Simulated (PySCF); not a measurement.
# C5H9FO: runs on many settings

Which settings matter for C5H9FO (`COC(F)=C(C)C`), and how do bad ones show?

Computed with PySCF 2.14.0, with density-fitted response routines of our own, on a single molecule, in the gas phase or a continuum. Atoms count from 0, in the outputs and in this text.

## 1. The starting structure

16 atoms, charge 0, multiplicity 1; geometry from: GFN2-xTB.

Bonds of the start (Å): C0–O1 1.42, O1–C2 1.35, C2–F3 1.36, C2–C4 1.33, C4–C5 1.50, C4–C6 1.50, C0–H7 1.09, C0–H8 1.09, C0–H9 1.09, C5–H10 1.09, C5–H11 1.09, C5–H12 1.09, C6–H13 1.09, C6–H14 1.09, C6–H15 1.09.

## 2. TDDFT and polarisability: PBE0/6-31G in cyclohexane

Job settings and geometry (Å):

```
{"job": {"kind": "uv", "xc": "PBE0", "basis": "6-31G", "solvent": "cyclohexane", "nstates": 6, "ntriplets": 0, "tda": true}, "charge": 0, "multiplicity": 1}
C      2.689944     0.602107     0.002184
O      1.353606     1.065896    -0.102645
C      0.410098     0.312618     0.498614
F      0.815337    -0.223887     1.685147
C     -0.821953     0.112232     0.047920
C     -1.844036    -0.658824     0.826462
C     -1.257680     0.677729    -1.269618
H      3.295878     1.324861    -0.539080
H      2.797651    -0.386905    -0.453338
H      3.014896     0.557456     1.044710
H     -2.157638    -1.535193     0.259772
H     -2.724829    -0.041727     1.000759
H     -1.449406    -0.984621     1.784152
H     -2.050234     1.409625    -1.119206
H     -0.426800     1.160918    -1.774152
H     -1.652433    -0.115858    -1.903091
```

Method: TDA PBE0/6-31G, vertical, IEF-PCM cyclohexane (non-equilibrium linear response), core orbitals frozen in the response.

On the command line:

```bash
$ OMP_NUM_THREADS=1 python probes_run.py task.json out
```

The driver reads the jobs from task.json and runs them one after another.

The program printed:

```text
coarse grid: 13184 points
cycle   1  E = -370.4203427357  dE =  9.550e-01  |g| = 6.700e-01  |ddm| = 3.629e+00
cycle   2  E = -370.3454873387  dE =  7.486e-02  |g| = 9.150e-01  |ddm| = 1.406e+00
cycle   3  E = -370.5158707302  dE = -1.704e-01  |g| = 6.349e-02  |ddm| = 7.861e-01
cycle   4  E = -370.5166855015  dE = -8.148e-04  |g| = 3.368e-02  |ddm| = 1.002e-01
cycle   5  E = -370.5169364842  dE = -2.510e-04  |g| = 1.115e-02  |ddm| = 4.016e-02
cycle   6  E = -370.5169665542  dE = -3.007e-05  |g| = 1.415e-03  |ddm| = 1.320e-02
cycle   7  E = -370.5169669296  dE = -3.755e-07  |g| = 7.224e-04  |ddm| = 2.264e-03
final grid: 127200 points
cycle   8  E = -370.4707651244  dE = -1.702e-05  |g| = 9.632e-03  |ddm| = 2.644e-02
cycle   9  E = -370.4707500164  dE =  1.511e-05  |g| = 1.318e-02  |ddm| = 1.929e-02
cycle  10  E = -370.4707856025  dE = -3.559e-05  |g| = 1.611e-03  |ddm| = 1.151e-02
cycle  11  E = -370.4707862186  dE = -6.161e-07  |g| = 2.141e-04  |ddm| = 1.663e-03
cycle  12  E = -370.4707862274  dE = -8.837e-09  |g| = 9.551e-05  |ddm| = 2.886e-04
cycle  13  E = -370.4707862295  dE = -2.095e-09  |g| = 2.216e-05  |ddm| = 1.102e-04
cycle  14  E = -370.4707862296  dE = -1.191e-10  |g| = 3.721e-06  |ddm| = 2.726e-05
converged SCF energy = -370.4707862296

Static polarisability (au): isotropic 61.799, principal 43.226 56.519 85.650

Singlet excitations
state   eV       nm        f      main configurations
  1   7.5465    164.3   0.82249   H->L 0.85
  2   7.8525    157.9   0.01127   H->L+1 0.94
  3   7.9691    155.6   0.03827   H->L+2 0.87
  4   8.3666    148.2   0.05320   H->L+3 0.97
  5   9.0107    137.6   0.04223   H-1->L 0.72, H->L+4 0.17
  6   9.0865    136.4   0.04456   H->L+4 0.73, H-1->L 0.13
```

It took 9.2 s on 1 thread of Arm Neoverse V1, shared host; peak memory 0.56 GiB.

The orbitals next to the gap, with their largest atomic shares:

| orbital | eV | atoms |
| --- | --- | --- |
| HOMO−3 | -10.07 | O1 23 %, C5 13 %, C6 12 % |
| HOMO−2 | -9.64 | O1 20 %, C6 16 %, C5 16 % |
| HOMO−1 | -8.98 | O1 52 %, C0 10 %, H9 10 % |
| HOMO | -6.08 | C4 37 %, C2 23 %, O1 18 % |
| LUMO | 1.45 | C2 39 %, C4 35 % |
| LUMO+1 | 3.11 | C0 24 %, O1 10 %, C6 8 % |
| LUMO+2 | 3.49 | C0 27 %, C2 19 %, O1 11 % |

With each of the 6 states as a Gaussian band of 0.4 eV half-width at 1/e, the curve within the window shown has maxima at 164 nm (ε 34,000), 137 nm (ε 3,600) L/(mol cm). Beyond the last state computed it falls off for lack of states. The curve at chosen wavelengths:

(nm, ε (L/mol/cm)): (132, 1739), (134, 2763), (136, 3472), (138, 3587), (139, 3449), (141, 3025), (143, 2735), (145, 2777), (147, 3155), (149, 3918), (150, 4529), (152, 6522), (154, 9983), (156, 15133), (158, 21489), (160, 27796), (161, 30421), (163, 33694), (165, 33686), (167, 30533), (169, 25226), (171, 19104), (172, 16120), (174, 10828), (176, 6760), (178, 3942)

Further results of this job:

| property | computed |
| --- | --- |
| dipole moment (D) | 1.25 |
| polarisability (Å³) | 9.16 |
| HOMO–LUMO gap (eV) | 7.52 |
| −ε(HOMO) (eV) | 6.08 |

## 3. J couplings: PBE0/6-31G

Same as in step 2 but for these lines:

```diff
@@ -1,2 +1,2 @@
-{"job": {"kind": "uv", "xc": "PBE0", "basis": "6-31G", "solvent": "cyclohexane", "nstates": 6, "ntriplets": 0, "tda": true}, "charge": 0, "multiplicity": 1}
+{"job": {"kind": "j", "xc": "PBE0", "basis": "6-31G"}, "charge": 0, "multiplicity": 1}
 C      2.689944     0.602107     0.002184
```

With the program's defaults for keys left out, this is: PBE0/6-31G indirect spin-spin coupling, non-relativistic, gas phase.

The program printed:

```text
coarse grid: 13184 points
cycle   1  E = -370.4167762200  dE =  9.583e-01  |g| = 6.728e-01  |ddm| = 3.629e+00
cycle   2  E = -370.3394867397  dE =  7.729e-02  |g| = 9.244e-01  |ddm| = 1.444e+00
cycle   3  E = -370.5134440026  dE = -1.740e-01  |g| = 6.910e-02  |ddm| = 8.063e-01
cycle   4  E = -370.5144212858  dE = -9.773e-04  |g| = 3.690e-02  |ddm| = 1.165e-01
cycle   5  E = -370.5147255645  dE = -3.043e-04  |g| = 1.219e-02  |ddm| = 4.506e-02
cycle   6  E = -370.5147615270  dE = -3.596e-05  |g| = 1.468e-03  |ddm| = 1.460e-02
cycle   7  E = -370.5147619129  dE = -3.858e-07  |g| = 8.247e-04  |ddm| = 2.573e-03
final grid: 127200 points
cycle   8  E = -370.4685683826  dE = -1.671e-05  |g| = 9.695e-03  |ddm| = 2.661e-02
cycle   9  E = -370.4685521557  dE =  1.623e-05  |g| = 1.341e-02  |ddm| = 1.963e-02
cycle  10  E = -370.4685889937  dE = -3.684e-05  |g| = 1.694e-03  |ddm| = 1.190e-02
cycle  11  E = -370.4685896893  dE = -6.956e-07  |g| = 2.291e-04  |ddm| = 1.834e-03
cycle  12  E = -370.4685896996  dE = -1.030e-08  |g| = 1.006e-04  |ddm| = 3.076e-04
cycle  13  E = -370.4685897020  dE = -2.397e-09  |g| = 2.423e-05  |ddm| = 1.221e-04
cycle  14  E = -370.4685897021  dE = -1.335e-10  |g| = 4.807e-06  |ddm| = 2.924e-05
converged SCF energy = -370.4685897021

Indirect spin-spin couplings (Hz)
  i      j    bonds     total        FC       PSO       DSO        SD
  0 C    1 O    1     16.279    17.782    -1.359    -0.144         -
  0 C    2 C    2     -3.937    -3.716    -0.219    -0.002         -
  0 C    3 F    3      6.421     6.775    -0.648     0.090     0.204
  0 C    4 C    3      3.469     3.509     0.042    -0.082         -
  0 C    5 C    4     -0.309    -0.267     0.024    -0.066         -
  0 C    6 C    4     -0.397    -0.352     0.008    -0.053         -
  0 C    7 H    1    155.091   153.918     0.343     0.831         -
  0 C    8 H    1    151.376   150.127     0.370     0.880         -
  0 C    9 H    1    157.512   156.290     0.327     0.895         -
  0 C   10 H    5      1.683     1.826     0.072    -0.215         -
  0 C   11 H    5      0.439     0.622     0.101    -0.284         -
  0 C   13 H    5      1.111     1.303     0.099    -0.290         -
  0 C   15 H    5      0.414     0.559     0.071    -0.215         -
  1 O    2 C    1     23.185    19.939     3.458    -0.212         -
  1 O    3 F    2     11.932     4.560     9.697     0.003    -2.328
  1 O    4 C    2     -9.942   -10.820     0.880    -0.001         -
  1 O    5 C    3     -0.591    -0.690     0.058     0.040         -
  1 O    6 C    3     -1.175    -1.295     0.139    -0.019         -
  1 O    7 H    2    -13.350   -12.603    -0.768     0.020         -
  1 O    8 H    2     -2.015    -1.464    -0.618     0.066         -
  1 O    9 H    2     -1.963    -1.438    -0.591     0.066         -
  1 O   10 H    4     -2.349    -2.460    -0.046     0.157         -
  1 O   11 H    4     -0.822    -0.914    -0.055     0.146         -
  1 O   12 H    4      0.313     0.105     0.052     0.156         -
  1 O   13 H    4     -1.489    -1.568     0.014     0.066         -
  1 O   14 H    4     -0.203    -0.025     0.092    -0.271         -
  1 O   15 H    4     -0.698    -0.822     0.020     0.104         -
  2 C    3 F    1   -301.130  -299.245    -5.156     1.369     1.902
  2 C    4 C    1    128.572   134.773    -6.578     0.377         -
  2 C    5 C    2     -2.443    -2.406    -0.058     0.022         -
  2 C    6 C    2     -1.263    -1.292    -0.000     0.029         -
  2 C    7 H    3      9.229     9.657     0.085    -0.513         -
  2 C    8 H    3      0.228     0.257    -0.136     0.108         -
  2 C    9 H    3      1.821     2.009    -0.190     0.001         -
  2 C   10 H    3      9.641     9.762     0.090    -0.210         -
  2 C   11 H    3      9.974    10.091     0.108    -0.226         -
  2 C   12 H    3      4.738     4.819    -0.283     0.202         -
  2 C   13 H    3     10.376    10.484     0.080    -0.187         -
  2 C   14 H    3      4.715     4.661    -0.212     0.266         -
  2 C   15 H    3      9.662     9.771     0.119    -0.228         -
  3 F    4 C    2     34.498    43.388   -17.436    -0.026     8.572
  3 F    5 C    3     -0.283     1.683    -2.072     0.076     0.030
  3 F    6 C    3     -0.719     0.218    -1.406    -0.315     0.784
  3 F    8 H    4      1.430     1.098     0.664     0.043    -0.374
  3 F    9 H    4      1.169     0.577    -0.726     1.284     0.033
  3 F   10 H    4      6.702     8.329    -0.467    -0.723    -0.437
  3 F   11 H    4      5.320     6.762    -0.320    -0.834    -0.287
  3 F   12 H    4      2.237     1.763    -0.818     1.573    -0.281
  3 F   13 H    4     10.249    10.878     0.649    -1.163    -0.114
  3 F   14 H    4     -3.275    -1.070    -1.009    -1.186    -0.010
  3 F   15 H    4      6.910     7.491     0.589    -1.169    -0.001
  4 C    5 C    1     55.817    56.356    -0.789     0.250         -
  4 C    6 C    1     54.406    54.941    -0.784     0.249         -
  4 C    7 H    4     -0.646    -0.396     0.097    -0.347         -
  4 C    8 H    4      0.324     0.451    -0.004    -0.123         -
  4 C   10 H    2    -11.267   -11.380     0.102     0.012         -
  4 C   11 H    2    -11.148   -11.245     0.091     0.006         -
  4 C   12 H    2     -6.661    -6.538    -0.113    -0.010         -
  4 C   13 H    2    -11.608   -11.725     0.110     0.007         -
  4 C   14 H    2     -6.640    -6.511    -0.129    -0.000         -
  4 C   15 H    2    -10.661   -10.754     0.086     0.008         -
  5 C    6 C    2     -0.719    -0.580    -0.131    -0.008         -
  5 C    8 H    5     -0.202    -0.108     0.059    -0.153         -
  5 C    9 H    5     -0.237    -0.088     0.079    -0.228         -
  5 C   10 H    1    144.731   142.796     1.131     0.803         -
  5 C   11 H    1    144.419   142.489     1.129     0.801         -
  5 C   12 H    1    144.051   142.174     1.033     0.844         -
  5 C   13 H    3      2.531     2.528     0.033    -0.030         -
  5 C   14 H    3      7.136     7.399     0.166    -0.429         -
  5 C   15 H    3      2.927     2.900     0.020     0.008         -
  6 C    8 H    5     -0.205    -0.142     0.028    -0.091         -
  6 C   10 H    3      2.597     2.591     0.030    -0.024         -
  6 C   11 H    3      2.845     2.824     0.018     0.003         -
  6 C   12 H    3      7.106     7.369     0.167    -0.431         -
  6 C   13 H    1    144.858   142.928     1.126     0.804         -
  6 C   14 H    1    145.016   143.179     0.994     0.843         -
  6 C   15 H    1    143.643   141.693     1.145     0.805         -
  7 H    8 H    2    -18.114   -16.673     0.945    -2.386         -
  7 H    9 H    2    -18.488   -17.095     0.936    -2.329         -
  7 H   10 H    6     -0.764    -0.134     0.335    -0.965         -
  7 H   11 H    6     -0.799    -0.144     0.360    -1.015         -
  7 H   12 H    6     -0.734    -0.004     0.358    -1.089         -
  7 H   13 H    6     -0.728    -0.171     0.280    -0.838         -
  7 H   15 H    6     -0.630    -0.094     0.266    -0.802         -
  8 H    9 H    2    -15.771   -14.575     0.918    -2.115         -
  8 H   11 H    6     -0.186     0.425     0.361    -0.972         -
  8 H   12 H    6     -0.369     0.013     0.142    -0.525         -
  8 H   13 H    6     -0.416     0.227     0.368    -1.010         -
  9 H   10 H    6     -0.530     0.069     0.296    -0.895         -
  9 H   11 H    6     -0.443     0.190     0.323    -0.955         -
  9 H   12 H    6     -0.465     0.004     0.130    -0.599         -
  9 H   13 H    6     -0.666     0.059     0.387    -1.112         -
  9 H   14 H    6     -0.745    -0.031     0.348    -1.062         -
  9 H   15 H    6     -0.445     0.280     0.394    -1.119         -
 10 H   11 H    2    -23.035   -21.898     1.136    -2.274         -
 10 H   12 H    2    -19.971   -18.709     0.971    -2.234         -
 10 H   13 H    4     -2.823    -2.382     0.290    -0.730         -
 10 H   14 H    4     -1.224    -0.369     0.558    -1.413         -
 10 H   15 H    4     -1.716    -2.312    -0.542     1.138         -
 11 H   12 H    2    -19.794   -18.515     0.965    -2.244         -
 11 H   13 H    4     -1.972    -2.535    -0.528     1.091         -
 11 H   14 H    4     -1.116    -0.215     0.593    -1.494         -
 11 H   15 H    4     -2.196    -1.939     0.145    -0.402         -
 12 H   13 H    4     -1.267    -0.408     0.568    -1.427         -
 12 H   14 H    4      1.476     2.480     0.724    -1.728         -
 12 H   15 H    4     -1.070    -0.179     0.597    -1.488         -
 13 H   14 H    2    -20.194   -18.921     0.959    -2.232         -
 13 H   15 H    2    -22.861   -21.720     1.130    -2.271         -
 14 H   15 H    2    -19.420   -18.085     0.948    -2.284         -
```

It took 11 s on 1 thread of Arm Neoverse V1, shared host; peak memory 0.56 GiB.

The basis is not made for couplings: without tight functions at the nuclei these values are rough.

Couplings of 1 Hz or more, nine at most for each number of bonds, with means over like pairs (isotopes 13C, 19F, 1H, 17O):

| pair | bonds | J (Hz) | Fermi contact (Hz) | dihedral (°) |
| --- | --- | --- | --- | --- |
| C2–F3 | 1 | -301.1 | -299.2 | – |
| C0–H7 | 1 | 154.7 | 153.4 | – |
| C6–H13 | 1 | 144.5 | 142.6 | – |
| C5–H10 | 1 | 144.4 | 142.5 | – |
| C2–C4 | 1 | 128.6 | 134.8 | – |
| C4–C5 | 1 | 55.8 | 56.4 | – |
| C4–C6 | 1 | 54.4 | 54.9 | – |
| O1–C2 | 1 | 23.2 | 19.9 | – |
| C0–O1 | 1 | 16.3 | 17.8 | – |
| F3–C4 | 2 | 34.5 | 43.4 | – |
| H10–H11 | 2 | -20.9 | -19.7 | – |
| H13–H14 | 2 | -20.8 | -19.6 | – |
| H7–H8 | 2 | -17.5 | -16.1 | – |
| O1–F3 | 2 | 11.9 | 4.6 | – |
| O1–C4 | 2 | -9.9 | -10.8 | – |
| C4–H10 | 2 | -9.7 | -9.7 | – |
| C4–H13 | 2 | -9.6 | -9.7 | – |
| O1–H7 | 2 | -5.8 | -5.2 | – |
| C2–H13 | 3 | 8.3 | 8.3 | – |
| C2–H10 | 3 | 8.1 | 8.2 | – |
| C0–F3 | 3 | 6.4 | 6.8 | 38 |
| C5–H13 | 3 | 4.2 | 4.3 | – |
| C6–H10 | 3 | 4.2 | 4.3 | – |
| C2–H7 | 3 | 3.8 | 4.0 | – |
| C0–C4 | 3 | 3.5 | 3.5 | -144 |
| O1–C6 | 3 | -1.2 | -1.3 | 3 |
| F3–H10 | 4 | 4.8 | 5.6 | – |
| F3–H13 | 4 | 4.6 | 5.8 | – |
| H10–H13 | 4 | -1.3 | -0.9 | – |

The spin-dipole term was solved for some atoms only; pairs without it lack that part.

The response was solved for the nuclei of C, F, H alone, so couplings that need other nuclei can be missing.

Quadrupole couplings from the field gradients of the same density:

| atom | isotope | eQq/h (MHz) | η |
| --- | --- | --- | --- |
| O1 | 17O | -11.3 | 0.87 |

## 4. TDDFT and polarisability: LC-wPBE/aug-cc-pVDZ

Same as in step 3 but for these lines:

```diff
@@ -1,2 +1,2 @@
-{"job": {"kind": "j", "xc": "PBE0", "basis": "6-31G"}, "charge": 0, "multiplicity": 1}
+{"job": {"kind": "uv", "xc": "LC-wPBE", "basis": "aug-cc-pVDZ", "nstates": 12, "ntriplets": 5, "tda": true, "max_iter": 2, "scf": {"max_cycle": 82}}, "charge": 0, "multiplicity": 1}
 C      2.689944     0.602107     0.002184
```

With the program's defaults for keys left out, this is: TDA LC-wPBE/aug-cc-pVDZ, vertical, gas phase, core orbitals frozen in the response.

The program printed:

```text
final grid: 127200 points
cycle   1  E = -370.7083589426  dE =  1.211e+00  |g| = 6.876e-01  |ddm| = 1.546e+01
cycle   2  E = -370.7291810202  dE = -2.082e-02  |g| = 6.725e-01  |ddm| = 3.326e+00
cycle   3  E = -370.8035457297  dE = -7.436e-02  |g| = 5.006e-02  |ddm| = 1.857e+00
cycle   4  E = -370.8041416734  dE = -5.959e-04  |g| = 2.074e-02  |ddm| = 3.142e-01
cycle   5  E = -370.8042444135  dE = -1.027e-04  |g| = 9.234e-03  |ddm| = 9.649e-02
cycle   6  E = -370.8042643681  dE = -1.995e-05  |g| = 1.450e-03  |ddm| = 4.961e-02
cycle   7  E = -370.8042653730  dE = -1.005e-06  |g| = 8.179e-04  |ddm| = 1.420e-02
cycle   8  E = -370.8042656452  dE = -2.722e-07  |g| = 1.962e-04  |ddm| = 6.478e-03
cycle   9  E = -370.8042656679  dE = -2.261e-08  |g| = 6.267e-05  |ddm| = 1.623e-03
cycle  10  E = -370.8042656694  dE = -1.530e-09  |g| = 2.303e-05  |ddm| = 5.232e-04
cycle  11  E = -370.8042656696  dE = -1.683e-10  |g| = 1.066e-05  |ddm| = 1.016e-04
converged SCF energy = -370.8042656696

Static polarisability (au): isotropic 68.505, principal 52.438 64.026 89.051

Singlet excitations
state   eV       nm        f      main configurations
  1   6.0982    203.3   0.00541   H->L 0.64, H->L+9 0.11
  2   6.8862    180.0   0.08388   H->L+1 0.39, H->L+3 0.38
  3   6.9598    178.1   0.00996   H->L+3 0.35, H->L+2 0.33, H->L+1 0.12
  4   6.9984    177.2   0.00177   H->L+2 0.45, H->L+1 0.26, H->L+3 0.08
  5   7.5159    165.0   0.00865   H->L+6 0.28, H->L+9 0.25, H->L 0.22
  6   7.5880    163.4   0.18221   H->L+4 0.35, H->L+5 0.34
  7   7.7125    160.8   0.14218   H->L+6 0.31, H->L+9 0.15, H->L+5 0.14
  8   7.7984    159.0   0.05482   H->L+4 0.33, H->L+5 0.31
  9   7.9585    155.8   0.33313   H->L+12 0.35, H->L+8 0.10, H->L+6 0.10
 10   8.1187    152.7   0.01703   H->L+7 0.83
 11   8.3764    148.0   0.00550   H->L+8 0.30, H->L+30 0.15, H->L+12 0.08
 12   8.4715    146.4   0.00717   H->L+10 0.40, H->L+8 0.19

Triplet excitations (Tamm-Dancoff, eV): 4.2903 5.9459 6.8176 6.8970 6.9372
```

Wall time 63 s (1 thread of Arm Neoverse V1, shared host); peak memory 1 GiB.

Why it failed: The SCF converged, but the response equations did not within 2 iterations. Cure: allow more iterations. Numbers from the part that failed are no properties of the molecule.

(Continued in part 2 of 2.)
